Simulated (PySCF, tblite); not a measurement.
# selenophene (C4H4Se): isotopologues and vibrational averages

Aim: rotational constants, zero-point energies and shieldings of isotopologues of selenophene (C4H4Se) (`c1cc[se]c1`).

Programs: PySCF 2.14.0 with density-fitted response routines of our own, and tblite 0.8.0. All values are computed, except where a source is named. Atoms count from 0 throughout.

## Step 1: The starting structure

9 atoms, charge 0, multiplicity 1; geometry from: force field or distance geometry start.

Bonds of the start (Å): C0–C1 1.40, C0–C4 1.33, C0–H5 1.09, C1–C2 1.30, C1–H6 1.11, C2–H7 1.10, C2–Se3 1.95, C4–H8 1.10, Se3–C4 1.86.

## Step 2: GFN2-xTB relaxation, lowest of a short conformer search

The job: settings as JSON, then the geometry in Å.

```
{"job": {"xc": "GFN2-xTB", "basis": "xTB", "kind": "relax"}, "charge": 0, "multiplicity": 1}
C      0.706100    -0.628900    -0.128200
C     -0.690500    -0.631100    -0.008700
C     -1.283200     0.507900     0.193500
Se     0.033900     1.941100     0.074800
C      1.281100     0.570800    -0.091400
H      1.238900    -1.566000    -0.263500
H     -1.228300    -1.605000     0.019800
H     -2.358700     0.676900     0.330100
H      2.355000     0.758400    -0.227100
```

Command:

```sh
$ OMP_NUM_THREADS=1 python ens_run.py task.json out
```

One launch serves the whole session.

Output:

```text
step      E/eV     max force
  0    -373.50545    3.566
  1    -373.61558    2.180
  2    -373.68431    0.620
  3    -373.70648    0.498
  4    -373.72282    0.569
  5    -373.73373    0.382
  6    -373.74217    0.263
  7    -373.74639    0.180
  8    -373.74829    0.122
  9    -373.74923    0.086
 10    -373.74976    0.052
 11    -373.75002    0.038
 12    -373.75012    0.024
 13    -373.75016    0.018
 14    -373.75019    0.016
 15    -373.75022    0.014
 16    -373.75024    0.015
 17    -373.75026    0.016
 18    -373.75028    0.015
 19    -373.75029    0.010
 20    -373.75030    0.007
 21    -373.75030    0.004
 22    -373.75030    0.003
```

Gain 0.245 eV; displacement 0.06 Å root mean square.

## Step 3: Tight optimisation and Hessian

The job: settings as JSON, then the geometry in Å.

```
{"job": {"xc": "B3LYP", "basis": "pcSseg-1", "grid": 2, "temperatures": [400, 500], "kind": "geom"}, "charge": 0, "multiplicity": 1}
C      0.712839    -0.671848    -0.138500
C     -0.694200    -0.689670     0.022713
C     -1.259123     0.534785     0.171174
Se    -0.003189     1.897236     0.118386
C      1.265897     0.566775    -0.118363
H      1.292554    -1.570477    -0.266677
H     -1.265169    -1.602882     0.026445
H     -2.303541     0.750875     0.306899
H      2.308178     0.809181    -0.222794
```

Output:

```text
step   0  E = -69555.8401984 eV  max force = 0.39065
step   1  E = -69555.8622690 eV  max force = 0.07863
step   2  E = -69555.8626603 eV  max force = 0.01257
step   3  E = -69555.8626664 eV  max force = 0.00090
step   4  E = -69555.8626664 eV  max force = 0.00090
step   5  E = -69555.8626664 eV  max force = 0.00022
harmonic wavenumbers (cm-1): 404.4 463.0 557.8 624.3 693.6 711.7 767.2 839.2 895.4 933.3 1030.3 1099.8 1102.1 1264.0 1372.0 1460.3 1561.8 3177.1 3190.2 3234.9 3237.3
```

Wall time 8.1 min (1 thread of Arm Neoverse V2, shared host); peak memory 0.67 GiB.

## Step 4: Displacements along the modes, parent

The job: settings as JSON, then the geometry in Å.

```
{"job": {"xc": "B3LYP", "basis": "pcSseg-1", "grid": 2, "temperatures": [400, 500], "kind": "vib", "mass_numbers": [12, 12, 12, 80, 12, 1, 1, 1, 1]}, "charge": 0, "multiplicity": 1}
C      0.720716    -0.673466    -0.139754
C     -0.702074    -0.691487     0.023531
C     -1.277359     0.533288     0.173166
Se    -0.003098     1.904821     0.119165
C      1.284141     0.565701    -0.120707
H      1.307768    -1.578477    -0.269105
H     -1.280323    -1.611278     0.028023
H     -2.327496     0.757928     0.309839
H      2.331971     0.816944    -0.224876
```

Output:

```text
mode    cm-1    km/mol   phi_rrr   E(+)/cm-1  E(-)/cm-1
  1    404.40     2.43      -0.0      72.73      73.05
  2    462.97     0.17     -37.7      81.98      84.69
  3    557.77     0.00       0.2     100.57     100.52
  4    624.26     0.76      -0.1     112.31     112.65
  5    693.58     0.00      -0.7     127.87     128.00
  6    711.72   141.45       0.0     130.33     130.20
  7    767.16    20.27    -110.0     134.22     142.14
  8    839.22     1.01      -0.2     151.19     151.00
  9    895.43     0.01      -0.1     162.40     162.03
 10    933.29     0.00      -0.4     169.17     169.21
 11   1030.35     2.84     138.5     190.70     180.74
 12   1099.85     3.26      -3.0     198.47     198.69
 13   1102.13     2.16       1.9     198.85     198.86
 14   1263.99    20.84       0.6     227.62     228.06
 15   1372.04     1.33      44.2     248.70     245.51
 16   1460.25    15.82     128.5     267.79     258.54
 17   1561.84     0.28      -0.1     281.37     281.44
 18   3177.06     3.00       4.1     574.68     574.40
 19   3190.24     3.15   -1275.9     530.90     622.62
 20   3234.90     0.06      35.7     586.11     583.60
 21   3237.32     1.56    1306.6     632.19     538.25
```

Wall time 8.6 min (1 thread of Arm Neoverse V2, shared host); peak memory 0.67 GiB.

## Step 5: Displacements along the modes, 13C at atom 2

Changed since step 4:

```diff
@@ -1,2 +1,2 @@
-{"job": {"xc": "B3LYP", "basis": "pcSseg-1", "grid": 2, "temperatures": [400, 500], "kind": "vib", "mass_numbers": [12, 12, 12, 80, 12, 1, 1, 1, 1]}, "charge": 0, "multiplicity": 1}
+{"job": {"xc": "B3LYP", "basis": "pcSseg-1", "grid": 2, "temperatures": [400, 500], "kind": "vib", "mass_numbers": [12, 12, 13, 80, 12, 1, 1, 1, 1]}, "charge": 0, "multiplicity": 1}
 C      0.720716    -0.673466    -0.139754
```

Output:

```text
mode    cm-1    km/mol   phi_rrr   E(+)/cm-1  E(-)/cm-1
  1    399.26     2.49      -0.0      71.80      72.12
  2    460.52     0.18      37.3      84.24      81.55
  3    554.61     0.00       0.2     100.01      99.96
  4    617.21     0.78     -12.6     110.92     111.50
  5    692.63     0.22      -0.7     127.68     127.82
  6    711.08   140.57      -0.1     130.23     130.12
  7    754.58    19.19    -106.7     132.07     139.76
  8    834.15     1.22       5.2     150.47     149.90
  9    893.94     0.00      -0.1     162.15     161.77
 10    932.65     0.00       0.4     169.10     169.07
 11   1028.74     3.16     135.1     190.29     180.56
 12   1099.50     2.88     -30.8     197.68     199.98
 13   1100.19     2.58      36.7     200.25     197.73
 14   1257.73    20.62       4.3     226.63     226.80
 15   1362.99     1.88      49.2     247.27     243.69
 16   1453.04    14.90      83.4     264.87     258.84
 17   1553.37     0.32      70.4     282.39     277.38
 18   3176.96     3.00      33.5     575.70     573.31
 19   3190.03     3.05   -1248.6     531.79     621.55
 20   3225.54     0.71    1798.5     649.98     520.92
 21   3236.26     0.98   -1842.4     521.41     653.67
```

Wall time 8.4 min (1 thread of Arm Neoverse V2, shared host); peak memory 0.67 GiB.

## Step 6: Vibrational averages by isotopologue

The job: settings as JSON, then the geometry in Å.

```
{"job": {"xc": "B3LYP", "basis": "pcSseg-1", "grid": 2, "temperatures": [400, 500], "kind": "iso"}, "charge": 0, "multiplicity": 1}
C      0.720716    -0.673466    -0.139754
C     -0.702074    -0.691487     0.023531
C     -1.277359     0.533288     0.173166
Se    -0.003098     1.904821     0.119165
C      1.284141     0.565701    -0.120707
H      1.307768    -1.578477    -0.269105
H     -1.280323    -1.611278     0.028023
H     -2.327496     0.757928     0.309839
H      2.331971     0.816944    -0.224876
```

Output:

```text
parent
  Be/MHz 7576.158 3351.404 2323.553
  B0/MHz 7519.326 3334.6 2309.125
  ZPE/cm-1 14309.9
  <sigma>(0 K)/ppm 42.486 42.490 30.084 1016.364 30.081 24.007 24.007 23.506 23.506
13C at atom 2
  Be/MHz 7393.42 3344.111 2302.617
  B0/MHz 7338.228 3327.539 2288.405
  ZPE/cm-1 14267.5
  <sigma>(0 K)/ppm 42.478 42.524 30.139 1016.795 30.085 24.006 24.009 23.509 23.506
```

Rotational constants (MHz) at equilibrium and in the ground state:

```tsv
isotopologue	Be	B0	zero-point change (cm⁻¹)
parent	7576.2, 3351.4, 2323.6	7519.3, 3334.6, 2309.1	0.0
13C at atom 2	7393.4, 3344.1, 2302.6	7338.2, 3327.5, 2288.4	-42.4
```

Shieldings of the first species (ppm): at equilibrium, the vibrational parts at 0 K, and the averages:

```tsv
atom	equilibrium	anharmonic	harmonic	0 K	400 K	500 K
C0	46.36	-1.19	-2.69	42.49	42.08	41.79
C1	46.36	-1.19	-2.68	42.49	42.09	41.80
C2	34.57	-1.66	-2.82	30.08	29.32	28.86
Se3	1068.65	-16.39	-35.90	1016.36	1006.22	999.68
C4	34.57	-1.66	-2.83	30.08	29.32	28.85
H5	24.43	-0.09	-0.33	24.01	23.99	23.98
H6	24.43	-0.09	-0.33	24.01	23.99	23.98
H7	23.92	-0.10	-0.31	23.51	23.48	23.46
H8	23.92	-0.10	-0.32	23.51	23.48	23.46
```

Isotope effects on the shieldings at 0 K (ppb; positive means more shielded):

```tsv
atom	13C at atom 2
C0	-8
C1	34
C2	55
Se3	432
C4	4
H5	-1
H6	2
H7	3
H8	-1
```

## Step 7: Tight optimisation and Hessian, delta 0.3; conv 1e-11

The job: settings as JSON, then the geometry in Å.

```
{"job": {"xc": "B3LYP", "basis": "pcSseg-1", "grid": 2, "temperatures": [400, 500], "delta": 0.3, "conv": 1e-11, "kind": "geom"}, "charge": 0, "multiplicity": 1}
C      0.712839    -0.671848    -0.138500
C     -0.694200    -0.689670     0.022713
C     -1.259123     0.534785     0.171174
Se    -0.003189     1.897236     0.118386
C      1.265897     0.566775    -0.118363
H      1.292554    -1.570477    -0.266677
H     -1.265169    -1.602882     0.026445
H     -2.303541     0.750875     0.306899
H      2.308178     0.809181    -0.222794
```

Output:

```text
step   0  E = -69555.8401984 eV  max force = 0.39065
step   1  E = -69555.8622690 eV  max force = 0.07861
step   2  E = -69555.8626603 eV  max force = 0.01256
step   3  E = -69555.8626664 eV  max force = 0.00090
step   4  E = -69555.8626664 eV  max force = 0.00090
step   5  E = -69555.8626664 eV  max force = 0.00022
harmonic wavenumbers (cm-1): 404.4 463.0 557.8 624.3 693.6 711.7 767.1 839.2 895.4 933.3 1030.4 1099.8 1102.1 1264.0 1372.1 1460.3 1561.9 3177.1 3190.2 3234.9 3237.5
```

Run time: 8.4 min. Hardware: 1 thread of Arm Neoverse V2, shared host; peak memory 0.67 GiB.

## Step 8: Displacements along the modes, delta 0.3; conv 1e-11; parent

The job: settings as JSON, then the geometry in Å.

```
{"job": {"xc": "B3LYP", "basis": "pcSseg-1", "grid": 2, "temperatures": [400, 500], "delta": 0.3, "conv": 1e-11, "kind": "vib", "mass_numbers": [12, 12, 12, 80, 12, 1, 1, 1, 1]}, "charge": 0, "multiplicity": 1}
C      0.720716    -0.673466    -0.139754
C     -0.702074    -0.691487     0.023531
C     -1.277359     0.533289     0.173166
Se    -0.003099     1.904822     0.119165
C      1.284141     0.565702    -0.120707
H      1.307768    -1.578478    -0.269105
H     -1.280323    -1.611278     0.028023
H     -2.327495     0.757928     0.309839
H      2.331971     0.816944    -0.224876
```

Output:

```text
mode    cm-1    km/mol   phi_rrr   E(+)/cm-1  E(-)/cm-1
  1    404.39     2.43      -0.0      18.12      18.28
  2    462.97     0.17     -37.7      20.66      21.00
  3    557.76     0.00       0.2      25.12      25.10
  4    624.25     0.76      -0.0      28.01      28.18
  5    693.57     0.00      -0.8      31.38      31.43
  6    711.72   141.76       0.2      32.20      32.13
  7    767.13    20.28    -110.1      34.03      35.02
  8    839.20     1.01      -0.2      37.82      37.72
  9    895.42     0.01      -0.1      40.45      40.27
 10    933.29     0.00      -0.4      42.07      42.08
 11   1030.35     2.83     138.3      47.00      45.76
 12   1099.84     3.25      -3.0      49.52      49.55
 13   1102.13     2.16       1.9      49.60      49.66
 14   1263.98    20.82       0.7      56.79      57.02
 15   1372.07     1.33      44.1      61.95      61.55
 16   1460.30    15.87     128.7      66.31      65.15
 17   1561.88     0.28      -0.2      70.29      70.32
 18   3177.09     2.99       5.1     143.15     143.11
 19   3190.24     3.15   -1271.6     137.99     149.43
 20   3234.93     0.06      20.8     145.80     145.63
 21   3237.46     1.57    1302.3     151.68     139.96
```

Run time: 8.4 min. Hardware: 1 thread of Arm Neoverse V2, shared host; peak memory 0.67 GiB.

## Step 9: Displacements along the modes, delta 0.3; conv 1e-11; 13C at atom 2

The job: settings as JSON, then the geometry in Å.

```
{"job": {"xc": "B3LYP", "basis": "pcSseg-1", "grid": 2, "temperatures": [400, 500], "delta": 0.3, "conv": 1e-11, "kind": "vib", "mass_numbers": [12, 12, 13, 80, 12, 1, 1, 1, 1]}, "charge": 0, "multiplicity": 1}
C      0.720716    -0.673466    -0.139754
C     -0.702074    -0.691487     0.023531
C     -1.277359     0.533289     0.173166
Se    -0.003099     1.904822     0.119165
C      1.284141     0.565702    -0.120707
H      1.307768    -1.578478    -0.269105
H     -1.280323    -1.611278     0.028023
H     -2.327495     0.757928     0.309839
H      2.331971     0.816944    -0.224876
```

The job wrote nothing.

It took 3.7 min on 1 thread of Arm Neoverse V2, shared host.


## Step 10: Vibrational averages by isotopologue, second settings

The job: settings as JSON, then the geometry in Å.

```
{"job": {"xc": "B3LYP", "basis": "pcSseg-1", "grid": 2, "temperatures": [400, 500], "delta": 0.3, "conv": 1e-11, "kind": "iso"}, "charge": 0, "multiplicity": 1}
C      0.720716    -0.673466    -0.139754
C     -0.702074    -0.691487     0.023531
C     -1.277359     0.533289     0.173166
Se    -0.003099     1.904822     0.119165
C      1.284141     0.565702    -0.120707
H      1.307768    -1.578478    -0.269105
H     -1.280323    -1.611278     0.028023
H     -2.327495     0.757928     0.309839
H      2.331971     0.816944    -0.224876
```

Output:

```text
parent
  Be/MHz 7576.159 3351.403 2323.553
  B0/MHz 7519.466 3334.642 2309.159
  ZPE/cm-1 14310.0
  <sigma>(0 K)/ppm 42.490 42.484 30.077 1016.236 30.089 24.008 24.008 23.508 23.508
isotopologue 13C at atom 2: timeout
```

Run time: 21 min. Hardware: 1 thread of Arm Neoverse V2, shared host. This counts the runs that the step sums up.

The study is incomplete.

## Step 11: Summary of results

| quantity | value |
| --- | --- |
| point group | C2v |
| B0 of the first species | 7519.3, 3334.6, 2309.1 MHz |
| zero-point energy | 14310 cm⁻¹ |
| zero-point change of σ(Se3) | -52.29 ppm |
| stages that failed or stayed incomplete | 2 |

Zero-point motion changes the shielding of Se3 most, by -52.29 ppm. The largest secondary isotope effect is 432 ppb on Se3, 1 bond from the change (13C at atom 2). Spin-orbit coupling is left out, which matters at and beside the heavy atoms.
